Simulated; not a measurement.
# SrHgN: what a guessed cell relaxes into

Where does this trial cell of SrHgN go when cell and atoms are let free?

Method: DFT PBE, scalar-relativistic, plane waves, PAW.

### Step 1. The starting structure

It takes space group P4/mmm (No. 123, tetragonal). Conventional cell: a = 3.717 Å, b = 3.717 Å, c = 5.032 Å, α = 90.00°, β = 90.00°, γ = 90.00°. Sr (site symmetry 4/mmm) is surrounded by 2 Hg at 2.52 Å. Hg (site symmetry 4/mmm) is surrounded by 2 Sr at 2.52 Å and 4 N at 2.63 Å. Around N (site symmetry 4/mmm) lie 4 Hg at 2.63 Å.

Coordinates:

```xyz
3
Lattice="3.7170 0.0000 0.0000 0.0000 3.7170 0.0000 0.0000 0.0000 5.0323" Properties=species:S:1:pos:R:3 pbc="T T T"
Sr    1.8585    1.8585    0.0000
Hg    1.8585    1.8585    2.5161
N     0.0000    0.0000    2.5161
```

Recipe of the guess: random cell by space group and Wyckoff sites (P4/mmm, No. 123). Lengths come from tabulated atomic sizes and are only a guess.

### Step 2. Probe: one point on a coarse mesh

File input.yaml:

```yaml
crystal:
  lattice:
    - [3.71698418, 0.0, 0.0]
    - [0.0, 3.71698418, 0.0]
    - [0.0, 0.0, 5.03226811]
  atoms:
    - { symbol: Sr, position: [0.5, 0.5, 0.0] }
    - { symbol: Hg, position: [0.5, 0.5, 0.5] }
    - { symbol: "N", position: [0.0, 0.0, 0.5] }
basis:
  ecutwfc: 420
kpoints:
  mp_grid: { grid: [6, 6, 4] }
hamiltonian:
  xc: pbe
scf:
  occupations: { method: gaussian, width: 0.1 }
  lower_state_search: "off"
output:
  forces: true
  stress: true
  eigenvalues: true
```

The run is started by

```console
> dft run input.yaml --threads 1 --pin off --max-ram 2560MiB --backend cpu --events-out ev --progress --plain --runs-dir out
```

The log of the run, cut to the lines that bear on the results:

```text
Warning: RAYON_NUM_THREADS=1 ignored (pool sized by the plan → 1); use --threads N
[...]
Pseudopotentials: kind: paw
Pseudopotential: Sr, paw, valence charge 10, recommended cutoff 420 eV (normal), Sr.paw
Pseudopotential: Hg, paw, valence charge 20, recommended cutoff 420 eV (normal), Hg.paw
Pseudopotential: N, paw, valence charge 5, recommended cutoff 420 eV (normal), N.paw
Functional definition: PBE
[...]
Crystal: 3 atoms, lattice volume = 69.526 Å³
Basis set: ecut = 420 eV, 1337 PW (Γ), exchange–correlation on 50×50×72 points (8 copies of the dense FFT grid, shifted against one another)
Bands: 22, of which v1, the nominal top of the filled ones, is band 18 counted from 1 (17 counted from 0)
Symmetry: 16 space group operations
Space group: P4/mmm (ITA 123), of the structure as read, at distance tolerance 4.1e-5 Å
k-points: 30 of 144
[...]
SCF iter   1: F=—  HF=-17736.659469 eV  |F-HF|=—  |Δ(HF+E_count)|=         —  Δρ=5.98e-3  dr2=4.89e-2  ethr=1.77e-3  ⟨swp⟩=7.0  Hψ=3717  notcnv=0
[...]
SCF iter   7: F=-17736.655908 eV  HF=-17736.655908 eV  |F-HF|=1.28e-8  |Δ(HF+E_count)|=   1.65e-7  Δρ=1.01e-5  dr2=9.07e-8  ethr=2.86e-10  ⟨swp⟩=5.7  Hψ=3445  notcnv=0
[...]
SCF converged after 7 iterations
Free energy (F): -17736.655908 eV
[...]
E sigma→0 (E₀):  -17736.649745 eV
Entropy (-TS):   -0.012326 eV (-4.109 meV/atom)
Fermi energy:    10.441067 eV
[...]
--- Forces (eV/Å), atoms counted from 1 ---
  atom   1  Sr     0.00000000     0.00000000     0.00000000
  atom   2  Hg     0.00000000    -0.00000000     0.00000000
  atom   3  N      0.00000000     0.00000000     0.00000000
[...]
--- Stress (GPa, compression-positive) ---
       -3.129500       0.000000       0.000000
        0.000000      -3.129500       0.000000
        0.000000       0.000000      36.840668
  P = ⅓ Tr σ = 10.1939 GPa (101.939 kbar)
--- Band table (eV; the first three rows and the last of 30) ---
  k-point 0: bands = ["-105.3621", "-54.2373", "-53.6221", "-53.6221", "-26.6344", "-9.0007", "-8.4246", "-8.4246", "-2.7698", "1.5386", "2.3319", "2.3319", "2.8071", "3.3161", "6.5691", "8.3602", "8.8992", "8.8992", "9.2570", "11.1466", "15.0061", "15.0061"]
[...]
```

Run time: 2.3 s. Hardware: 1 thread of Arm Neoverse V2, shared host; peak memory 0.33 GiB.

From the probe: pressure 10.2 GPa, largest force 0.00 eV/Å, gap on this mesh none (metal). A cheap, loose relaxation comes first.

### Step 3. A loose first relaxation

input.yaml: that of step 2 with these lines changed.

```diff
@@ -22 +22,6 @@
   eigenvalues: true
+relax:
+  adjacent_minimum: "off"
+  f_tol: 0.04
+  max_steps: 70
+  cell: { stress_tol: 0.4 }
```

The run is started by

```console
> dft run input.yaml --threads 1 --pin off --max-ram 2560MiB --backend cpu --events-out ev --progress --plain --runs-dir out
```

The log of the run:

```text
Warning: RAYON_NUM_THREADS=1 ignored (pool sized by the plan → 1); use --threads N
Engine: dft, aarch64-unknown-linux-gnu
[... 5 set-up lines as earlier in the session ...]
  parameter kappa = 0.804
  parameter beta = 0.06672455060314922
  exchange = pbe_x(kappa = kappa, mu = beta*pi^2/3)
  correlation = pbe_c(beta = beta)
Crystal: 3 atoms, lattice volume = 69.526 Å³
Basis set: ecut = 420 eV, 1337 PW (Γ), exchange–correlation on 50×50×72 points (8 copies of the dense FFT grid, shifted against one another)
Bands: 22, of which v1, the nominal top of the filled ones, is band 18 counted from 1 (17 counted from 0)
[... 2 set-up lines as earlier in the session ...]
k-points: 30 of 144
Non-local potential: Sr, projectors of the file, l = 0: 3, l = 1: 2, l = 2: 2
Non-local potential: Hg, projectors of the file, l = 0: 3, l = 1: 2, l = 2: 2, l = 3: 1
Non-local potential: N, projectors of the file, l = 0: 2, l = 1: 2, l = 2: 1
PAW form: soft (Blöchl's): semilocal exchange-correlation on the pseudo side does not see the compensation charge
PAW one-centre angular grid: Sr, 110 points (default); XC on 64 Gauss nodes
PAW one-centre angular grid: Hg, 590 points (default); XC on 64 Gauss nodes
PAW one-centre angular grid: N, 110 points (default); XC on 64 Gauss nodes
Initial density: superposition of atomic densities (neutral atoms: chi_scale 0, normalization atom), corrected by the library's trained network
Initial wavefunctions: pseudopotential atomic-orbital guess
Functional: x = pbe(κ = 0.804, μ = 0.2195149727645171), c = pbe(β = 0.06672455060314922)
SCF iter   1: F=—  HF=-17736.659469 eV  |F-HF|=—  |Δ(HF+E_count)|=         —  Δρ=5.98e-3  dr2=4.89e-2  ethr=1.77e-3  ⟨swp⟩=7.0  Hψ=3717  notcnv=0
preconditioner: auto → Resta (q_TF=auto, 2.433 Å⁻¹)  ε∞=4.9  [insulator: Δε(μ)=0.124 eV  Ē_g=11.324 eV  σ=0.100 eV  W_gap=0.61  n_scr=18 (ndim 8)  ℏωp=22.3 eV  f_vac=0.000  D(μ)=1.88/eV (n_scr^D=14)  ε∞_Penn≈4.9]
SCF iter   2: F=—  HF=-17736.656095 eV  |F-HF|=—  |Δ(HF+E_count)|=   3.37e-3  Δρ=2.04e-3  dr2=4.10e-3  ethr=1.40e-4  ⟨swp⟩=1.3  Hψ=920  notcnv=0
preconditioner: auto → Kerker (q_TF=auto, 2.433 Å⁻¹)  [metal: Δε(μ)=0.085 eV  Ē_g=11.320 eV  σ=0.100 eV  W_gap=0.45  n_scr=18 (ndim 8)  ℏωp=22.3 eV  f_vac=0.000  D(μ)=2.25/eV (n_scr^D=18)]
SCF iter   3: F=—  HF=-17736.655861 eV  |F-HF|=—  |Δ(HF+E_count)|=   2.35e-4  Δρ=7.30e-4  dr2=4.06e-4  ethr=1.17e-5  ⟨swp⟩=2.4  Hψ=921  notcnv=0
SCF iter   4: F=—  HF=-17736.655910 eV  |F-HF|=—  |Δ(HF+E_count)|=   4.93e-5  Δρ=2.21e-4  dr2=6.39e-5  ethr=1.16e-6  ⟨swp⟩=2.6  Hψ=1015  notcnv=0
SCF iter   5: F=—  HF=-17736.655909 eV  |F-HF|=—  |Δ(HF+E_count)|=   1.02e-6  Δρ=8.26e-5  dr2=1.27e-5  ethr=1.83e-7  ⟨swp⟩=2.4  Hψ=1152  notcnv=0
SCF iter   6: F=—  HF=-17736.655909 eV  |F-HF|=—  |Δ(HF+E_count)|=   1.43e-7  Δρ=2.59e-5  dr2=1.51e-6  ethr=3.61e-8  ⟨swp⟩=2.3  Hψ=839  notcnv=0
SCF iter   7: F=-17736.655908 eV  HF=-17736.655908 eV  |F-HF|=1.28e-8  |Δ(HF+E_count)|=   1.65e-7  Δρ=1.01e-5  dr2=9.07e-8  ethr=2.86e-10  ⟨swp⟩=5.8  Hψ=3436  notcnv=0
SCF 1 converged in 7 iterations: F = -17736.655908 eV  dr2 = 9.07e-8
relax step   1: F+E_penalty+E_count = -17736.65590842 eV  Δ(F+E_penalty+E_count) = +0.000e0 eV  max|allowed force component| = 1.052e-30 eV/Å  Δτ_max = 0.0000 Å  P = +10.194 GPa  Ω = 69.526 Å³  (7 SCF iters, dr2 threshold 1.00e-7 eV, accepted)
Crystal: 3 atoms, lattice volume = 72.194 Å³
Basis set: ecut = 420 eV, 1417 PW (Γ), exchange–correlation on 50×50×72 points (8 copies of the dense FFT grid, shifted against one another)
Initial density: handed on by an earlier stage of this run
Initial wavefunctions: those handed on with the density
iter 1 solved again at ethr=1.59e-4 eV; its pass at ethr=3.10e-3 eV (dr2=5.58e-2 eV) is discarded
SCF iter   1: F=—  HF=-17737.297991 eV  |F-HF|=—  |Δ(HF+E_count)|=         —  Δρ=5.35e-3  dr2=5.68e-2  ethr=1.59e-4  ⟨swp⟩=1.5  Hψ=3967  notcnv=0
preconditioner: auto → Kerker (q_TF=auto, 2.418 Å⁻¹)  [metal: Δε(μ)=0.062 eV  Ē_g=10.999 eV  σ=0.100 eV  W_gap=0.31  n_scr=20 (ndim 8)  ℏωp=21.9 eV  f_vac=0.000  D(μ)=2.67/eV (n_scr^D=20)]
SCF iter   2: F=—  HF=-17737.293594 eV  |F-HF|=—  |Δ(HF+E_count)|=   4.40e-3  Δρ=3.13e-3  dr2=2.40e-2  ethr=1.59e-4  ⟨swp⟩=1.0  Hψ=660  notcnv=0
SCF iter   3: F=—  HF=-17737.289477 eV  |F-HF|=—  |Δ(HF+E_count)|=   4.12e-3  Δρ=8.54e-4  dr2=9.27e-4  ethr=6.85e-5  ⟨swp⟩=1.0  Hψ=661  notcnv=0
SCF iter   4: F=—  HF=-17737.289391 eV  |F-HF|=—  |Δ(HF+E_count)|=   8.67e-5  Δρ=2.52e-4  dr2=8.52e-5  ethr=2.65e-6  ⟨swp⟩=2.2  Hψ=1050  notcnv=0
SCF iter   5: F=—  HF=-17737.289380 eV  |F-HF|=—  |Δ(HF+E_count)|=   1.04e-5  Δρ=9.60e-5  dr2=7.70e-6  ethr=2.43e-7  ⟨swp⟩=2.5  Hψ=1151  notcnv=0
SCF iter   6: F=—  HF=-17737.289381 eV  |F-HF|=—  |Δ(HF+E_count)|=   8.62e-7  Δρ=3.67e-5  dr2=9.90e-7  ethr=2.20e-8  ⟨swp⟩=2.5  Hψ=1120  notcnv=0
SCF iter   7: F=-17737.289381 eV  HF=-17737.289381 eV  |F-HF|=1.94e-8  |Δ(HF+E_count)|=   9.49e-8  Δρ=1.02e-5  dr2=1.04e-7  ethr=8.57e-10  ⟨swp⟩=7.0  Hψ=3087  notcnv=0
SCF 2 converged in 7 iterations: F = -17737.289381 eV  dr2 = 1.04e-7
relax step   2: F+E_penalty+E_count = -17737.28938135 eV  Δ(F+E_penalty+E_count) = -6.335e-1 eV  max|allowed force component| = 2.524e-29 eV/Å  Δτ_max = 0.0000 Å  P = +5.001 GPa  Ω = 72.194 Å³  energy of the carried Pulay correction = -2.626e-3 eV  (7 SCF iters, dr2 threshold 3.00e-7 eV, accepted)
Crystal: 3 atoms, lattice volume = 72.389 Å³
Basis set: ecut = 420 eV, 1411 PW (Γ), exchange–correlation on 50×50×72 points (8 copies of the dense FFT grid, shifted against one another)
iter 1 solved again at ethr=2.93e-4 eV; its pass at ethr=3.10e-3 eV (dr2=1.02e-1 eV) is discarded
SCF iter   1: F=—  HF=-17737.731262 eV  |F-HF|=—  |Δ(HF+E_count)|=         —  Δρ=5.92e-3  dr2=1.04e-1  ethr=2.93e-4  ⟨swp⟩=1.0  Hψ=4048  notcnv=0
preconditioner: auto → Kerker (q_TF=auto, 2.417 Å⁻¹)  [metal: Δε(μ)=0.044 eV  Ē_g=10.797 eV  σ=0.100 eV  W_gap=0.25  n_scr=16 (ndim 8)  ℏωp=21.8 eV  f_vac=0.000  D(μ)=4.09/eV (n_scr^D=36)]
SCF iter   2: F=—  HF=-17737.723592 eV  |F-HF|=—  |Δ(HF+E_count)|=   7.67e-3  Δρ=3.04e-3  dr2=2.95e-2  ethr=2.93e-4  ⟨swp⟩=1.0  Hψ=660  notcnv=0
SCF iter   3: F=—  HF=-17737.718880 eV  |F-HF|=—  |Δ(HF+E_count)|=   4.71e-3  Δρ=8.47e-4  dr2=2.55e-3  ethr=8.43e-5  ⟨swp⟩=1.0  Hψ=660  notcnv=0
SCF iter   4: F=—  HF=-17737.718450 eV  |F-HF|=—  |Δ(HF+E_count)|=   4.30e-4  Δρ=2.55e-4  dr2=9.36e-5  ethr=7.30e-6  ⟨swp⟩=1.7  Hψ=813  notcnv=0
SCF iter   5: F=—  HF=-17737.718437 eV  |F-HF|=—  |Δ(HF+E_count)|=   1.36e-5  Δρ=7.47e-5  dr2=4.81e-6  ethr=2.67e-7  ⟨swp⟩=2.3  Hψ=1009  notcnv=0
SCF iter   6: F=—  HF=-17737.718437 eV  |F-HF|=—  |Δ(HF+E_count)|=   5.41e-7  Δρ=3.04e-5  dr2=8.32e-7  ethr=1.37e-8  ⟨swp⟩=2.0  Hψ=1153  notcnv=0
SCF iter   7: F=-17737.718437 eV  HF=-17737.718437 eV  |F-HF|=2.71e-8  |Δ(HF+E_count)|=   6.84e-8  Δρ=9.15e-6  dr2=5.55e-8  ethr=8.57e-10  ⟨swp⟩=6.6  Hψ=2931  notcnv=0
SCF 3 converged in 7 iterations: F = -17737.718437 eV  dr2 = 5.55e-8
relax step   3: F+E_penalty+E_count = -17737.71843707 eV  Δ(F+E_penalty+E_count) = -4.291e-1 eV  max|allowed force component| = 1.440e-29 eV/Å  Δτ_max = 0.0000 Å  P = +2.791 GPa  Ω = 72.389 Å³  energy of the carried Pulay correction = -3.034e-3 eV  (7 SCF iters, dr2 threshold 3.00e-7 eV, accepted)
[... 13 lines left out ...]
relax step   4: F+E_penalty+E_count = -17737.93066590 eV  Δ(F+E_penalty+E_count) = -2.122e-1 eV  max|allowed force component| = 2.077e-29 eV/Å  Δτ_max = 0.0000 Å  P = +1.315 GPa  Ω = 72.492 Å³  energy of the carried Pulay correction = -3.361e-3 eV  (8 SCF iters, dr2 threshold 3.00e-7 eV, accepted)
[... 14 lines left out ...]
relax step   5: F+E_penalty+E_count = -17738.00096652 eV  Δ(F+E_penalty+E_count) = -7.030e-2 eV  max|allowed force component| = 3.576e-29 eV/Å  Δτ_max = 0.0000 Å  P = +1.016 GPa  Ω = 71.894 Å³  energy of the carried Pulay correction = -3.048e-3 eV  (9 SCF iters, dr2 threshold 3.00e-7 eV, accepted)
[... 11 lines left out ...]
relax step   6: F+E_penalty+E_count = -17738.00411361 eV  Δ(F+E_penalty+E_count) = -3.147e-3 eV  max|allowed force component| = 4.733e-30 eV/Å  Δτ_max = 0.0000 Å  P = -0.270 GPa  Ω = 73.690 Å³  energy of the carried Pulay correction = -4.684e-3 eV  (7 SCF iters, dr2 threshold 3.00e-7 eV, accepted)
[... 12 lines left out ...]
relax step   7: F+E_penalty+E_count = -17738.06006735 eV  Δ(F+E_penalty+E_count) = -5.595e-2 eV  max|allowed force component| = 1.321e-29 eV/Å  Δτ_max = 0.0000 Å  P = +0.573 GPa  Ω = 73.690 Å³  stress off target by 2.22e0 GPa  SCF on the basis re-selected at this cell (its energy is not comparable with the rows above)  (7 SCF iters)
[... 12 lines left out ...]
relax step   8: F+E_penalty+E_count = -17738.07375675 eV  Δ(F+E_penalty+E_count) = -1.369e-2 eV  max|allowed force component| = 5.488e-28 eV/Å  Δτ_max = 0.0000 Å  P = +0.142 GPa  Ω = 74.509 Å³  energy of the carried Pulay correction = -8.268e-4 eV  (6 SCF iters, dr2 threshold 3.00e-7 eV, accepted)
[... 12 lines left out ...]
relax step   9: F+E_penalty+E_count = -17738.07865430 eV  Δ(F+E_penalty+E_count) = -4.898e-3 eV  max|allowed force component| = 4.207e-30 eV/Å  Δτ_max = 0.0000 Å  P = +0.042 GPa  Ω = 74.815 Å³  energy of the carried Pulay correction = -1.214e-3 eV  (7 SCF iters, dr2 threshold 3.00e-7 eV, accepted)
iter 1 solved again at ethr=9.97e-6 eV; its pass at ethr=3.10e-3 eV (dr2=3.49e-3 eV) is discarded
SCF iter   1: F=—  HF=-17738.080255 eV  |F-HF|=—  |Δ(HF+E_count)|=         —  Δρ=2.00e-4  dr2=3.52e-6  ethr=9.97e-6  ⟨swp⟩=2.9  Hψ=4986  notcnv=0
eigensolver tolerance schedule: the retry pair's looser diagonalisation over-reported the residual by 989.61 of it (diagonalisation noise at an unbounded share of the residual, at the tolerance the schedule requests for it); recorded, not acted on — ethr = c·dr2/N_el stays at c = 1.0e-1
preconditioner: auto → Kerker (q_TF=auto, 2.404 Å⁻¹)  [metal: Δε(μ)=0.056 eV  Ē_g=10.727 eV  σ=0.100 eV  W_gap=0.29  n_scr=16 (ndim 8)  ℏωp=21.5 eV  f_vac=0.000  D(μ)=4.36/eV (n_scr^D=38)]
SCF iter   2: F=—  HF=-17738.080408 eV  |F-HF|=—  |Δ(HF+E_count)|=   1.54e-4  Δρ=1.02e-4  dr2=6.03e-7  ethr=1.01e-8  ⟨swp⟩=2.8  Hψ=1372  notcnv=0
SCF iter   3: F=—  HF=-17738.080468 eV  |F-HF|=—  |Δ(HF+E_count)|=   5.95e-5  Δρ=9.21e-6  dr2=1.40e-8  ethr=1.72e-9  ⟨swp⟩=2.0  Hψ=957  notcnv=0
SCF iter   4: F=—  HF=-17738.080468 eV  |F-HF|=—  |Δ(HF+E_count)|=   3.18e-7  Δρ=1.58e-6  dr2=2.60e-9  ethr=3.99e-11  ⟨swp⟩=2.0  Hψ=964  notcnv=0
iter 5 did not close the SCF: its close was put off for the readings that it lacked (scf_convergence_deferred on its scf_iter line)
SCF iter   5: F=-17738.080468 eV  HF=-17738.080468 eV  |F-HF|=1.31e-10  |Δ(HF+E_count)|=   1.40e-9  Δρ=7.29e-7  dr2=7.32e-10  ethr=7.44e-12  ⟨swp⟩=2.0  Hψ=722  notcnv=0
SCF iter   6: F=-17738.080468 eV  HF=-17738.080468 eV  |F-HF|=1.09e-11  |Δ(HF+E_count)|=  1.75e-10  Δρ=2.23e-7  dr2=3.61e-11  ethr=2.09e-12  ⟨swp⟩=2.3  Hψ=2441  notcnv=0
SCF 10 converged in 6 iterations: F = -17738.080468 eV  dr2 = 3.61e-11
relax step  10: F+E_penalty+E_count = -17738.08046811 eV  Δ(F+E_penalty+E_count) = -1.814e-3 eV  max|allowed force component| = 7.330e-30 eV/Å  Δτ_max = 0.0000 Å  P = +0.051 GPa  Ω = 74.815 Å³  stress off target by 3.34e-1 GPa  SCF on the basis re-selected at this cell (its energy is not comparable with the rows above)  (6 SCF iters)
basis re-selected at this cell: Δ(F+E_penalty+E_count) = -1.814e-3 eV, ΔP = +0.009 GPa vs the last step (what re-selecting the basis moved, of the pressure what is left beyond the Pulay correction that the steps carried, after the strain that the cell walked since its last selection, with what the two solves' SCF thresholds leave and, on support functions, any second-order correction that the steps lacked; it is no measure of the basis error at this ecutwfc). This SCF's stress stands 3.34e-1 GPa from its target on what of the cell is left free (relax.cell.stress_tol is 4.00e-1 GPa) and its largest allowed force component is 7.33e-30 eV/Å (relax.f_tol is 4.00e-2 eV/Å): within both
SCF converged after 6 iterations
Free energy (F): -17738.080468 eV
Harris-Foulkes:  -17738.080468 eV  (|F-HF|=1.09e-11)
Internal energy: -17738.058664 eV  (E = F + TS)
E sigma→0 (E₀):  -17738.069566 eV
Entropy (-TS):   -0.021804 eV (-7.268 meV/atom)
Fermi energy:    9.399699 eV
--- Per-component energies (eV) ---
  E_band       = -580.115079
  E_kinetic    = 968.596022
  E_local      = -4668.663308  (includes V_loc(G=0)·N_el)
  E_nonlocal   = 321.834512
  E_hartree    = 1896.653858
  E_xc         = -450.665567
  E_vxc        = -496.503042  (∫ρ·V_xc dr)
  E_paw        = -12764.512596  (= ΣΔE_a)
  E_vpaw       = -498.687963  (= ΣTr[D̂ρ^β])
  E_aug_tail   = 0.001008  (compensation charges beyond the density's cutoff)
  E_ewald      = -3041.302593
  E_smearing   = -0.021804  (= −TS)
  E_closure    = 0.000000  (closes the sum)
  Σ components = -17738.080468   (vs F -17738.080468, Δ=0.00e0)
--- Forces (eV/Å), atoms counted from 1 ---
  atom   1  Sr    -0.00000000     0.00000000     0.00000000
  atom   2  Hg    -0.00000000     0.00000000     0.00000000
  atom   3  N     -0.00000000     0.00000000     0.00000000
  max |Σ_I F_I| component: 1.59e-29 eV/Å
--- Stress (GPa, compression-positive) ---
       -0.090250       0.000000       0.000000
        0.000000      -0.090250       0.000000
        0.000000       0.000000       0.334386
  P = ⅓ Tr σ = 0.0513 GPa (0.513 kbar)
--- Band table (eV; the first three rows and the last of 30) ---
  k-point 0: bands = ["-105.5760", "-54.2014", "-53.9365", "-53.9365", "-27.3622", "-9.4082", "-9.0349", "-9.0349", "-4.4691", "2.0708", "2.1645", "2.6181", "2.6181", "2.9399", "6.4393", "6.5830", "7.7196", "7.7196", "7.9755", "9.9761", "12.5132", "14.1529"]
  k-point 1: bands = ["-105.5760", "-54.2014", "-53.9365", "-53.9365", "-27.3619", "-9.4230", "-9.0351", "-9.0351", "-4.4573", "2.1651", "2.2188", "2.6257", "2.6257", "2.9400", "5.7784", "7.1632", "7.7112", "7.7112", "8.1983", "9.9674", "11.7091", "14.0552"]
  k-point 2: bands = ["-105.5760", "-54.2014", "-53.9365", "-53.9365", "-27.3617", "-9.4377", "-9.0353", "-9.0353", "-4.4457", "2.1657", "2.3833", "2.6333", "2.6333", "2.9400", "5.4406", "7.4057", "7.7026", "7.7026", "8.4537", "9.9587", "11.0513", "13.9641"]
  k-point 29: bands = ["-105.5758", "-54.2005", "-53.9428", "-53.9428", "-27.2319", "-9.6478", "-9.6478", "-9.2608", "-3.8653", "2.3195", "2.3195", "2.4216", "3.3293", "4.0483", "5.7703", "5.7703", "7.6027", "8.1632", "9.5117", "10.9859", "11.3475", "11.3475"]
--- Relaxed structure (8 steps of the walk, 8 accepted, 2 SCFs on fresh bases) ---
  F+E_penalty+E_count = -17738.08046811 eV   max|allowed force component| = 7.330e-30 eV/Å   (the final SCF, on the basis selected at the relaxed cell)
  cell:  # Å, volume = 74.8147 Å³
    - [3.4550384802650425, 2.350263564411178e-33, 0.0]
    - [2.350263564411178e-33, 3.4550384802650425, 0.0]
    - [0.0, 0.0, 6.2673107179039445]
  atoms:
    - { symbol: Sr, position: [0.5, 0.5, 0.0] }
    - { symbol: Hg, position: [0.5, 0.5, 0.5] }
    - { symbol: N, position: [3.6675664174540887e-34, -6.366313064306128e-35, 0.5] }
```

Run time: 26 s. Hardware: 1 thread of Arm Neoverse V2, shared host; peak memory 0.36 GiB.

Step by step:

| step | energy from step 1 (eV/cell) | largest force component (eV/Å) | pressure (GPa) | volume (Å³) |
| --- | --- | --- | --- | --- |
| 1 | 0.0000 | 0.0000 | 10.19 | 69.53 |
| 2 | -0.6335 | 0.0000 | 5.00 | 72.19 |
| 3 | -1.0625 | 0.0000 | 2.79 | 72.39 |
| 4 | -1.2748 | 0.0000 | 1.32 | 72.49 |
| 5 | -1.3451 | 0.0000 | 1.02 | 71.89 |
| 6 | -1.3482 | 0.0000 | -0.27 | 73.69 |
| 7 | -1.4042 | 0.0000 | 0.57 | 73.69 |
| 8 | -1.4178 | 0.0000 | 0.14 | 74.51 |
| 9 | -1.4227 | 0.0000 | 0.04 | 74.81 |
| 10 | -1.4246 | 0.0000 | 0.05 | 74.81 |

Step 1 is the start. Steps 7, 10 each repeat the geometry before them on a plane-wave basis chosen anew, so the energy can jump there without any move.

|  | before | after | change |
| --- | --- | --- | --- |
| a (Å) | 3.717 | 3.455 | -7.0 % |
| b (Å) | 3.717 | 3.455 | -7.0 % |
| c (Å) | 5.032 | 6.267 | +24.5 % |
| volume (Å³/atom) | 23.18 | 24.94 | +7.6 % |
| shortest distance (Å) | 2.516 | 2.443 | -2.9 % |
| space group (0.01 Å) | P4/mmm | P4/mmm | same |

Forces and stress were held to the start's 16 operations: a distortion of lower symmetry was not tested.

[end of part 1 of 2]
